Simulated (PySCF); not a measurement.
# OsF₆−: ligand-field states

Aim: compute the ligand-field states of OsF₆−.

Computed with PySCF 2.14.0 and routines of our own; the level stands in each step. Atoms count from 0.

### Step 1. The starting structure

7 atoms, charge -1, states of the metal's open shell are computed; geometry from: model geometry, bond lengths from ionic radii.

### Step 2. Ligand-field states: state-averaged CASSCF in water

The job: settings as JSON, then the geometry in Å.

```
{"job": {"kind": "lf", "basis": {"metal": "x2c-TZVPall", "ligand": "x2c-SVPall"}, "nevpt": true, "solvent": "water"}, "charge": -1, "metal": "Os", "open_shell": "d3"}
Os     0.000000     0.000000     0.000000
F      1.325825    -0.765465     1.082532
F      0.000000     1.530931     1.082532
F     -1.325825    -0.765465     1.082532
F      1.325825     0.765465    -1.082532
F     -1.325825     0.765465    -1.082532
F     -0.000000    -1.530931    -1.082532
```

Method: state-averaged CASSCF of the metal d shell, SC-NEVPT2 on the averaged canonical orbitals, state-interaction spin-orbit coupling.

On the command line:

```
OMP_NUM_THREADS=1 python lf_run.py task.json out
```

This one command runs all jobs of the session in turn.

The log of the run:

```text
basis functions 165, electrons 131, active (3e, 5o)
stage 1: DIIS on the effective Fock matrix, level shift 0.30
cycle   1  E = -17846.5562053157  dE = -1.785e+04  max|g| = 1.570e+00
cycle   2  E = -17846.0146234334  dE =  5.416e-01  max|g| = 1.313e+00
cycle   3  E = -17848.3394188399  dE = -2.325e+00  max|g| = 7.077e-01
cycle   4  E = -17848.9117053566  dE = -5.723e-01  max|g| = 4.849e-01
cycle   5  E = -17849.0276944681  dE = -1.160e-01  max|g| = 3.022e-01
cycle   6  E = -17849.0941263763  dE = -6.643e-02  max|g| = 6.606e-02
cycle   7  E = -17849.0993474884  dE = -5.221e-03  max|g| = 3.229e-02
cycle   8  E = -17849.1005130379  dE = -1.166e-03  max|g| = 1.315e-02
cycle   9  E = -17849.1006876055  dE = -1.746e-04  max|g| = 6.520e-03
cycle  10  E = -17849.1007074378  dE = -1.983e-05  max|g| = 2.808e-03
cycle  11  E = -17849.1007150498  dE = -7.612e-06  max|g| = 1.470e-03
cycle  12  E = -17849.1007167407  dE = -1.691e-06  max|g| = 8.589e-04
cycle  13  E = -17849.1007171625  dE = -4.218e-07  max|g| = 5.561e-04
cycle  14  E = -17849.1007173674  dE = -2.049e-07  max|g| = 2.748e-04
cycle  15  E = -17849.1007174118  dE = -4.443e-08  max|g| = 1.612e-04
cycle  16  E = -17849.1007174269  dE = -1.503e-08  max|g| = 9.252e-05
cycle  17  E = -17849.1007174316  dE = -4.766e-09  max|g| = 5.395e-05
cycle  18  E = -17849.1007174333  dE = -1.655e-09  max|g| = 3.161e-05
cycle  19  E = -17849.1007174338  dE = -5.530e-10  max|g| = 1.871e-05
cycle  20  E = -17849.1007174340  dE = -1.928e-10  max|g| = 1.097e-05
cycle  21  E = -17849.1007174341  dE = -6.185e-11  max|g| = 6.501e-06
converged average energy = -17849.1007174341

 mult deg   label        CASSCF/cm-1   NEVPT2/cm-1
   4   1   4A2g                0.0           0.0
   2   2   2Eg             13648.2       12174.7
   2   3   2T1g            14595.9       12550.3
   2   3   2T2g            22691.7       19526.1
   4   3   4T2g            41625.6       43167.6
   4   1   4P              49910.6       48943.0
   4   1   4P              49908.2       48948.3
   4   1   4P              49907.8       48948.6
   2   1   2A1g            52308.8       52667.1
   2   3   2T2g            54048.5       53623.6
   2   3   2T1g            54789.3       54458.5
   2   2   2Eg             56573.7       55782.4
   2   3   2T1g            60098.1       57742.7
   2   1   2F              64043.2       60631.9
   2   1   2F              64043.6       60632.1
   2   1   2F              64045.8       60634.5
   2   1   2A2g            67263.5       62446.4
   2   1   2D              77019.8       70612.7
   2   1   2D              77022.2       70622.4
   4   3   4T1g            84880.7       87414.2
   2   3   2T1g            94938.2       96136.2
   2   3   2T2g            96651.7       96296.2
   2   3   2T1g           101398.6       99451.3
   2   1   2D             116492.5      109258.6
   2   1   2D             116494.9      109279.4
   2   1   2D             116495.7      109281.7
   2   2   2Eg            139960.4      140219.0

spin-orbit levels / cm-1
      0.00  x2  4A2g 0.92 2T2g 0.05
      0.05  x2  4A2g 0.92 2T2g 0.05
  11205.96  x2  2T1g 0.42 2Eg 0.36 2T2g 0.16
  11206.82  x2  2T1g 0.42 2Eg 0.36 2T2g 0.16
  12752.83  x2  2Eg 0.54 2T1g 0.43
  12752.90  x2  2Eg 0.54 2T1g 0.43
  13612.22  x2  2T1g 0.97
  21123.75  x2  2T2g 0.97
  22852.94  x2  2T2g 0.76 2T1g 0.12 2Eg 0.07
  22853.88  x2  2T2g 0.76 2T1g 0.12 2Eg 0.07
  42731.20  x2  4T2g 0.95
  43326.29  x2  4T2g 0.84 4P 0.05
  43326.79  x2  4T2g 0.84 4P 0.04 4P 0.04
  44054.12  x2  4T2g 0.79 4P 0.05 4P 0.05
  44054.56  x2  4T2g 0.79 4P 0.06 4P 0.05
  45054.78  x2  4T2g 0.85 2T1g 0.05 4P 0.03
  48472.08  x2  4P 0.23 4P 0.23 4P 0.23
  49922.17  x2  4P 0.47 4P 0.12 4P 0.11
  49924.86  x2  4P 0.35 4P 0.35 2T2g 0.09
  50545.18  x2  4P 0.25 4P 0.25 4P 0.25
  51649.46  x2  4P 0.53 4T2g 0.14 4P 0.14
  51651.66  x2  4P 0.40 4P 0.39 4T2g 0.14
  53622.84  x2  2T1g 0.60 2A1g 0.18 2T1g 0.08
  54188.77  x2  2T2g 0.56 2Eg 0.15 4P 0.08
  54188.95  x2  2T2g 0.56 2Eg 0.15 2T1g 0.07
  54608.53  x2  2T2g 0.72 4P 0.07 4P 0.07
  56168.27  x2  2A1g 0.57 2T1g 0.27 4P 0.05
  57158.17  x2  2T1g 0.87 2T2g 0.03
  57158.44  x2  2T1g 0.87 2T2g 0.03
  58807.49  x2  2Eg 0.74 2T1g 0.11 2T2g 0.08
```

Wall time 25 s (1 thread of Intel Xeon 6975P-C, shared host); peak memory 0.44 GiB.

Warnings kept with the result: strongly covalent, metal-shell active space is small for this complex.

In short:

| quantity | value |
| --- | --- |
| spin-orbit constant ζ | 3723 cm⁻¹ |

Powder susceptibility:

| T (K) | χT (cm³ K/mol) | μ(eff) |
| --- | --- | --- |
| 2 | 1.421 | 3.37 |
| 5 | 1.421 | 3.37 |
| 10 | 1.421 | 3.37 |
| 20 | 1.421 | 3.37 |
| 30 | 1.422 | 3.37 |
| 50 | 1.422 | 3.37 |
| 75 | 1.423 | 3.37 |
| 100 | 1.424 | 3.37 |
| 150 | 1.425 | 3.38 |
| 200 | 1.427 | 3.38 |
| 250 | 1.428 | 3.38 |
| 300 | 1.430 | 3.38 |

The fields below are evaluated on a grid from the run's orbitals.

The spin density lies nearest to Os0 76 %.

### Step 3. Ligand-field states: state-averaged CASSCF (polar angle and twist at [50, 60]°) in water

The job: settings as JSON, then the geometry in Å.

```
{"job": {"kind": "lf", "basis": {"metal": "x2c-TZVPall", "ligand": "x2c-SVPall"}, "nevpt": true, "solvent": "water", "reuse": true}, "charge": -1, "metal": "Os", "open_shell": "d3"}
Os     0.000000     0.000000     0.000000
F      1.243901    -0.718167     1.205227
F      0.000000     1.436333     1.205227
F     -1.243901    -0.718167     1.205227
F      1.243901     0.718167    -1.205227
F     -1.243901     0.718167    -1.205227
F     -0.000000    -1.436333    -1.205227
```

Method: state-averaged CASSCF of the metal d shell, SC-NEVPT2 on the averaged canonical orbitals, state-interaction spin-orbit coupling.

The log of the run:

```text
basis functions 165, electrons 131, active (3e, 5o)
start from the orbitals of the previous structure
stage 1: DIIS on the effective Fock matrix, level shift 0.30
cycle   1  E = -17847.8737066249  dE = -1.785e+04  max|g| = 2.004e+01
cycle   2  E = -17849.0057035017  dE = -1.132e+00  max|g| = 3.839e-01
cycle   3  E = -17849.0771975827  dE = -7.149e-02  max|g| = 9.638e-02
cycle   4  E = -17849.0836677235  dE = -6.470e-03  max|g| = 4.639e-02
cycle   5  E = -17849.0864308774  dE = -2.763e-03  max|g| = 2.031e-02
cycle   6  E = -17849.0868256870  dE = -3.948e-04  max|g| = 1.021e-02
cycle   7  E = -17849.0868964368  dE = -7.075e-05  max|g| = 5.043e-03
cycle   8  E = -17849.0869149503  dE = -1.851e-05  max|g| = 1.517e-03
cycle   9  E = -17849.0869177918  dE = -2.842e-06  max|g| = 5.761e-04
cycle  10  E = -17849.0869183804  dE = -5.886e-07  max|g| = 2.834e-04
cycle  11  E = -17849.0869185093  dE = -1.288e-07  max|g| = 1.337e-04
cycle  12  E = -17849.0869185331  dE = -2.386e-08  max|g| = 6.074e-05
cycle  13  E = -17849.0869185377  dE = -4.577e-09  max|g| = 2.730e-05
cycle  14  E = -17849.0869185388  dE = -1.106e-09  max|g| = 1.196e-05
cycle  15  E = -17849.0869185391  dE = -2.983e-10  max|g| = 4.914e-06
converged average energy = -17849.0869185391

 mult deg   label        CASSCF/cm-1   NEVPT2/cm-1
   4   1   4A2g                0.0           0.0
   2   2   2Eg             13323.4       11746.4
   2   2   2Eg             14163.5       12288.6
   2   1   2A2g            15656.8       13488.4
   2   1   2A1g            21930.4       18868.2
   2   2   2Eg             23275.6       20179.8
   4   2   4Eg             41186.8       42862.7
   4   1   4A1g            42640.2       44377.8
   4   1   4A2g            49770.2       49331.3
   4   2   4Eg             50203.8       49363.9
   2   1   2A1g            52254.6       52739.4
   2   2   2Eg             53384.7       53142.4
   2   1   2A2g            54308.1       54079.7
   2   2   2Eg             54208.6       54082.1
   2   1   2A1g            54944.7       54739.0
   2   2   2Eg             57622.8       56890.7
   2   2   2Eg             60172.5       58114.1
   2   1   2A2g            60485.3       58352.0
   2   2   2Eg             63347.3       60253.6
   2   1   2A1g            64370.5       61182.0
   2   1   2A2g            67469.5       62936.2
   2   1   2D              77662.4       71596.8
   2   1   2D              77664.9       71598.8
   4   2   4Eg             83788.9       86915.3
   4   1   4A2g            88440.9       90707.4
   2   2   2Eg             94409.2       95896.9
   2   1   2A1g            96317.6       96290.2
   2   2   2Eg             97034.7       96992.8
   2   1   2A2g            96768.7       97762.8
   2   1   2A2g           101555.2      100201.4
   2   2   2Eg            102296.7      100668.9
   2   2   2Eg            115687.8      109035.8
   2   1   2A1g           118938.5      111848.0
   2   2   2Eg            141001.3      141441.6

spin-orbit levels / cm-1
      0.00  x2  4A2g 0.91 2A1g 0.05
    447.85  x2  4A2g 0.94 2Eg 0.04
  10812.79  x2  2Eg 0.69 2A2g 0.10 2A1g 0.08
  11822.33  x2  2Eg 0.66 2Eg 0.16 2Eg 0.13
  12697.74  x2  2Eg 0.78 2Eg 0.18
  13020.14  x2  2Eg 0.70 2A2g 0.15 2Eg 0.12
  14048.90  x2  2A2g 0.61 2Eg 0.25 2Eg 0.08
  21427.11  x2  2A1g 0.58 2Eg 0.34 2A2g 0.03
  22824.04  x2  2Eg 0.75 2Eg 0.13 2Eg 0.07
  23712.43  x2  2Eg 0.58 2A1g 0.23 2A2g 0.08
  43002.34  x2  4Eg 0.81 4A1g 0.14
  43315.80  x2  4Eg 0.86
  43720.59  x2  4Eg 0.79 4Eg 0.06 4A1g 0.05
  44412.47  x2  4A1g 0.69 4A2g 0.18 4Eg 0.05
  44721.46  x2  4Eg 0.77 4Eg 0.11 4A1g 0.07
  45777.81  x2  4A1g 0.63 4Eg 0.20 4Eg 0.07
  49048.40  x2  4Eg 0.57 2A1g 0.19 4A2g 0.12
  49983.15  x2  4Eg 0.64 2Eg 0.13 4Eg 0.04
  50618.04  x2  4Eg 0.59 4A2g 0.09 2Eg 0.08
  50934.70  x2  4A2g 0.55 4Eg 0.21 2Eg 0.08
  52317.89  x2  4Eg 0.81 4Eg 0.06 2Eg 0.04
  52524.66  x2  4A2g 0.58 4A1g 0.15 4Eg 0.14
  53842.43  x2  2Eg 0.28 2Eg 0.16 2A1g 0.12
  54552.23  x2  2Eg 0.33 2Eg 0.32 4Eg 0.09
  54594.15  x2  2Eg 0.25 4Eg 0.21 2Eg 0.16
  55184.74  x2  2A1g 0.48 2Eg 0.11 2Eg 0.10
  56402.86  x2  2A1g 0.55 2Eg 0.17 4Eg 0.08
  56803.82  x2  2Eg 0.42 2Eg 0.40 4Eg 0.05
  57211.51  x2  2A2g 0.54 2Eg 0.22 2A1g 0.08
  59473.77  x2  2Eg 0.60 2Eg 0.26 2Eg 0.04
```

It took 17 s on 1 thread of Intel Xeon 6975P-C, shared host; peak memory 0.48 GiB.

Warnings kept with the result: strongly covalent, metal-shell active space is small for this complex.

From this job:

| quantity | value |
| --- | --- |
| spin-orbit constant ζ | 3709 cm⁻¹ |

Powder susceptibility:

| T (K) | χT (cm³ K/mol) | μ(eff) |
| --- | --- | --- |
| 2 | 0.829 | 2.58 |
| 20 | 0.862 | 2.62 |
| 100 | 1.004 | 2.83 |
| 300 | 1.260 | 3.17 |

### Step 4. Ligand-field states: state-averaged CASSCF (polar angle and twist at [59, 60]°) in water

The job: settings as JSON, then the geometry in Å.

```
{"job": {"kind": "lf", "basis": {"metal": "x2c-TZVPall", "ligand": "x2c-SVPall"}, "nevpt": true, "solvent": "water", "reuse": true}, "charge": -1, "metal": "Os", "open_shell": "d3"}
Os     0.000000     0.000000     0.000000
F      1.391866    -0.803594     0.965696
F      0.000000     1.607189     0.965696
F     -1.391866    -0.803594     0.965696
F      1.391866     0.803594    -0.965696
F     -1.391866     0.803594    -0.965696
F     -0.000000    -1.607189    -0.965696
```

Method: state-averaged CASSCF of the metal d shell, SC-NEVPT2 on the averaged canonical orbitals, state-interaction spin-orbit coupling.

The log of the run:

```text
basis functions 165, electrons 131, active (3e, 5o)
start from the orbitals of the previous structure
stage 1: DIIS on the effective Fock matrix, level shift 0.30
cycle   1  E = -17845.5619529957  dE = -1.785e+04  max|g| = 2.856e+01
cycle   2  E = -17848.8285461845  dE = -3.267e+00  max|g| = 6.642e-01
cycle   3  E = -17849.0522139307  dE = -2.237e-01  max|g| = 1.623e-01
cycle   4  E = -17849.0712055622  dE = -1.899e-02  max|g| = 1.188e-01
cycle   5  E = -17849.0871409809  dE = -1.594e-02  max|g| = 4.724e-02
cycle   6  E = -17849.0900329731  dE = -2.892e-03  max|g| = 2.155e-02
cycle   7  E = -17849.0903949119  dE = -3.619e-04  max|g| = 9.663e-03
cycle   8  E = -17849.0904869343  dE = -9.202e-05  max|g| = 4.039e-03
cycle   9  E = -17849.0905028267  dE = -1.589e-05  max|g| = 1.549e-03
cycle  10  E = -17849.0905066773  dE = -3.851e-06  max|g| = 7.078e-04
cycle  11  E = -17849.0905073663  dE = -6.890e-07  max|g| = 3.302e-04
cycle  12  E = -17849.0905075484  dE = -1.822e-07  max|g| = 1.484e-04
cycle  13  E = -17849.0905075900  dE = -4.160e-08  max|g| = 8.775e-05
cycle  14  E = -17849.0905076020  dE = -1.193e-08  max|g| = 5.479e-05
cycle  15  E = -17849.0905076057  dE = -3.682e-09  max|g| = 3.037e-05
cycle  16  E = -17849.0905076066  dE = -9.823e-10  max|g| = 1.772e-05
cycle  17  E = -17849.0905076069  dE = -2.728e-10  max|g| = 1.214e-05
cycle  18  E = -17849.0905076070  dE = -1.346e-10  max|g| = 8.079e-06
converged average energy = -17849.0905076070

 mult deg   label        CASSCF/cm-1   NEVPT2/cm-1
   4   1   4A2g                0.0           0.0
   2   1   2A2g            13826.6       11898.8
   2   2   2Eg             13500.3       11970.4
   2   2   2Eg             14966.4       12854.6
   2   2   2Eg             22488.5       19497.0
   2   1   2A1g            23360.8       20182.7
   4   1   4A1g            41066.3       42638.3
   4   2   4Eg             41994.8       43674.2
   4   1   4A2g            50016.1       48915.3
   4   2   4Eg             49983.1       49441.6
   2   1   2A1g            52323.2       52739.6
   2   1   2A1g            53534.4       53119.2
   2   2   2Eg             53719.8       53349.8
   2   2   2Eg             54491.4       54261.3
   2   1   2A2g            55070.8       54933.8
   2   2   2Eg             57419.2       56785.5
   2   1   2A2g            59744.7       57574.9
   2   2   2Eg             60392.1       58218.4
   2   2   2Eg             63638.0       60435.6
   2   1   2A1g            64274.5       61206.9
   2   1   2A2g            67393.5       62855.2
   2   2   2Eg             77361.1       71350.3
   4   1   4A2g            82611.2       85735.8
   4   2   4Eg             86660.7       89244.2
   2   1   2A2g            93623.6       95071.4
   2   2   2Eg             95507.0       96032.6
   2   1   2A1g            97535.5       97387.0
   2   2   2Eg             97012.0       97553.0
   2   2   2Eg            101786.1      100204.0
   2   1   2A2g           102364.5      100695.6
   2   1   2A1g           114885.6      108003.9
   2   2   2Eg            117503.9      110699.6
   2   2   2Eg            140998.8      141313.6

spin-orbit levels / cm-1
      0.00  x2  4A2g 0.91 2Eg 0.06
    390.09  x2  4A2g 0.94
  11043.92  x2  2Eg 0.47 2Eg 0.33 2Eg 0.12
  11621.12  x2  2A2g 0.46 2Eg 0.27 2A1g 0.10
  12608.04  x2  2Eg 0.62 2A2g 0.34
  13069.72  x2  2Eg 0.52 2Eg 0.43
  13881.17  x2  2Eg 0.84 2A2g 0.10
  21425.58  x2  2Eg 0.85 2A1g 0.07
  22951.67  x2  2A1g 0.76 2Eg 0.07 2Eg 0.05
  23457.14  x2  2Eg 0.77 2Eg 0.11 2Eg 0.06
  42975.72  x2  4A1g 0.55 4Eg 0.39
  43350.17  x2  4A1g 0.70 4Eg 0.17 4Eg 0.05
  43860.06  x2  4Eg 0.82 4Eg 0.08
  44111.86  x2  4Eg 0.60 4A1g 0.18 4Eg 0.14
  44788.81  x2  4Eg 0.62 4A1g 0.18 4Eg 0.08
  45489.69  x2  4Eg 0.70 4A1g 0.15 4Eg 0.05
  48870.94  x2  4A2g 0.39 4Eg 0.30 2A1g 0.16
  49744.19  x2  4A2g 0.61 4Eg 0.11 2Eg 0.09
  50616.74  x2  4Eg 0.44 2A1g 0.17 4A2g 0.17
  50975.60  x2  4Eg 0.73 2Eg 0.08 4Eg 0.04
  52169.27  x2  4Eg 0.67 4A2g 0.16 4Eg 0.08
  52306.16  x2  4Eg 0.61 4A2g 0.14 4Eg 0.09
  53725.67  x2  2Eg 0.35 2A1g 0.16 2A2g 0.12
  54341.68  x2  2Eg 0.47 2Eg 0.20 4A2g 0.08
  54782.94  x2  2A1g 0.36 4Eg 0.15 2Eg 0.11
  55056.85  x2  2Eg 0.50 2Eg 0.18 4Eg 0.12
  56220.89  x2  2A1g 0.51 2Eg 0.17 2Eg 0.11
  56777.67  x2  2Eg 0.62 2Eg 0.23 2Eg 0.04
  57518.60  x2  2A2g 0.59 2Eg 0.13 4Eg 0.08
  58994.62  x2  2Eg 0.67 2Eg 0.10 2A1g 0.07
```

Run time: 17 s. Hardware: 1 thread of Intel Xeon 6975P-C, shared host; peak memory 0.47 GiB.

Warnings kept with the result: strongly covalent, metal-shell active space is small for this complex.

From this job:

| quantity | value |
| --- | --- |
| spin-orbit constant ζ | 3713 cm⁻¹ |

Powder susceptibility:

| T (K) | χT (cm³ K/mol) | μ(eff) |
| --- | --- | --- |
| 2 | 0.820 | 2.56 |
| 20 | 0.858 | 2.62 |
| 100 | 1.026 | 2.86 |
| 300 | 1.290 | 3.21 |

### Step 5. Ligand-field states: state-averaged CASSCF (polar angle and twist at [54.7356, 45]°) in water

The job: settings as JSON, then the geometry in Å.

```
{"job": {"kind": "lf", "basis": {"metal": "x2c-TZVPall", "ligand": "x2c-SVPall"}, "nevpt": true, "solvent": "water", "reuse": true}, "charge": -1, "metal": "Os", "open_shell": "d3"}
Os     0.000000     0.000000     0.000000
F      1.414396    -0.585862     1.082532
F     -0.199827     1.517834     1.082532
F     -1.214569    -0.931972     1.082532
F      1.414396     0.585862    -1.082532
F     -1.214569     0.931972    -1.082532
F     -0.199827    -1.517834    -1.082532
```

Level: state-averaged CASSCF of the metal d shell, SC-NEVPT2 on the averaged canonical orbitals, state-interaction spin-orbit coupling.

The log of the run:

```text
basis functions 165, electrons 131, active (3e, 5o)
start from the orbitals of the previous structure
stage 1: DIIS on the effective Fock matrix, level shift 0.30
cycle   1  E = -17846.2626073985  dE = -1.785e+04  max|g| = 1.589e+01
cycle   2  E = -17848.8951801170  dE = -2.633e+00  max|g| = 4.813e-01
cycle   3  E = -17849.0721004048  dE = -1.769e-01  max|g| = 1.270e-01
cycle   4  E = -17849.0873787902  dE = -1.528e-02  max|g| = 8.333e-02
cycle   5  E = -17849.0960964366  dE = -8.718e-03  max|g| = 2.441e-02
cycle   6  E = -17849.0972885123  dE = -1.192e-03  max|g| = 1.110e-02
cycle   7  E = -17849.0974701688  dE = -1.817e-04  max|g| = 5.252e-03
cycle   8  E = -17849.0975143663  dE = -4.420e-05  max|g| = 2.378e-03
cycle   9  E = -17849.0975216569  dE = -7.291e-06  max|g| = 9.874e-04
cycle  10  E = -17849.0975232026  dE = -1.546e-06  max|g| = 4.532e-04
cycle  11  E = -17849.0975235342  dE = -3.316e-07  max|g| = 2.244e-04
cycle  12  E = -17849.0975235972  dE = -6.302e-08  max|g| = 1.099e-04
cycle  13  E = -17849.0975236118  dE = -1.456e-08  max|g| = 5.313e-05
cycle  14  E = -17849.0975236161  dE = -4.329e-09  max|g| = 2.491e-05
cycle  15  E = -17849.0975236171  dE = -1.040e-09  max|g| = 1.119e-05
cycle  16  E = -17849.0975236174  dE = -3.165e-10  max|g| = 6.725e-06
converged average energy = -17849.0975236174

 mult deg   label        CASSCF/cm-1   NEVPT2/cm-1
   4   1   4A2                 0.0           0.0
   2   2   2E              13339.9       11775.3
   2   2   2E              14426.2       12301.0
   2   1   2A2             14553.8       12536.3
   2   1   2A1             22246.6       19036.5
   2   2   2E              22838.3       19759.9
   4   1   4A1             39142.3       40511.3
   4   2   4E              39784.9       41214.2
   4   1   4A2             46987.1       46029.4
   4   2   4E              48170.1       47190.2
   2   1   2A1             50295.1       50443.0
   2   1   2A1             51608.3       50990.5
   2   2   2E              51820.8       51231.4
   2   2   2E              52643.2       51997.7
   2   1   2A2             53037.2       52516.9
   2   2   2E              54805.0       53897.1
   2   1   2A2             57571.3       55073.2
   2   2   2E              58271.8       55827.6
   2   2   2E              61646.7       58126.7
   2   1   2A1             62368.4       58867.5
   2   1   2A2             65131.9       60264.9
   2   2   2E              74771.1       68351.1
   4   1   4A2             80189.7       82283.2
   4   2   4E              81161.4       83570.1
   2   1   2A2             90164.8       91073.9
   2   2   2E              92497.4       91951.8
   2   2   2E              91253.1       92018.7
   2   1   2A1             92739.5       92146.6
   2   2   2E              97167.4       95029.4
   2   1   2A2             97586.7       95407.2
   2   1   2A1            111691.3      104227.5
   2   2   2E             112447.6      105111.8
   2   2   2E             133846.4      133719.6

spin-orbit levels / cm-1
      0.00  x2  4A2 0.92 2A1 0.04
     32.97  x2  4A2 0.92 2E 0.04
  10492.95  x2  2E 0.48 2E 0.36 2E 0.10
  11428.05  x2  2E 0.35 2A2 0.31 2A1 0.12
  12490.41  x2  2E 0.52 2A2 0.25 2E 0.20
  12589.00  x2  2E 0.51 2E 0.44
  13471.10  x2  2E 0.64 2A2 0.31
  21084.39  x2  2E 0.74 2A1 0.22
  22172.78  x2  2A1 0.58 2E 0.14 2A2 0.09
  23278.14  x2  2E 0.80 2E 0.10 2E 0.05
  40576.87  x2  4E 0.49 4A1 0.45
  40843.49  x2  4A1 0.77 4A2 0.10 4E 0.04
  41362.33  x2  4E 0.83 4E 0.04
  41940.03  x2  4E 0.50 4A1 0.31 4E 0.12
  41989.20  x2  4E 0.76 4E 0.08 4A2 0.05
  43022.44  x2  4E 0.73 4A1 0.10 4E 0.08
  46266.15  x2  4A2 0.40 4E 0.29 2A1 0.17
  47576.51  x2  4A2 0.49 4E 0.21 2E 0.07
  47945.41  x2  4E 0.53 4A2 0.16 2A1 0.10
  48487.51  x2  4E 0.59 4A2 0.12 2E 0.09
  49516.97  x2  4E 0.53 4A2 0.25 4E 0.07
  49644.44  x2  4E 0.72 4E 0.12 4A2 0.07
  51202.96  x2  2E 0.37 2A2 0.14 2E 0.11
  51881.89  x2  2A1 0.51 4E 0.14 2E 0.09
  52102.92  x2  2E 0.31 2E 0.28 2E 0.11
  52548.36  x2  2E 0.29 2E 0.26 4E 0.15
  53943.24  x2  2A1 0.51 2E 0.19 4E 0.11
  54512.19  x2  2E 0.48 2E 0.42
  54990.33  x2  2A2 0.67 2E 0.09 2E 0.08
  56700.09  x2  2E 0.72 2E 0.09 2E 0.05
```

Wall time 14 s (1 thread of Intel Xeon 6975P-C, shared host); peak memory 0.47 GiB.

Warnings kept with the result: strongly covalent, metal-shell active space is small for this complex.

In short:

| quantity | value |
| --- | --- |
| spin-orbit constant ζ | 3679 cm⁻¹ |

Powder susceptibility:

| T (K) | χT (cm³ K/mol) | μ(eff) |
| --- | --- | --- |
| 2 | 0.896 | 2.68 |
| 20 | 1.244 | 3.15 |
| 100 | 1.404 | 3.35 |
| 300 | 1.418 | 3.37 |

(Part 1 of 2 ends here.)
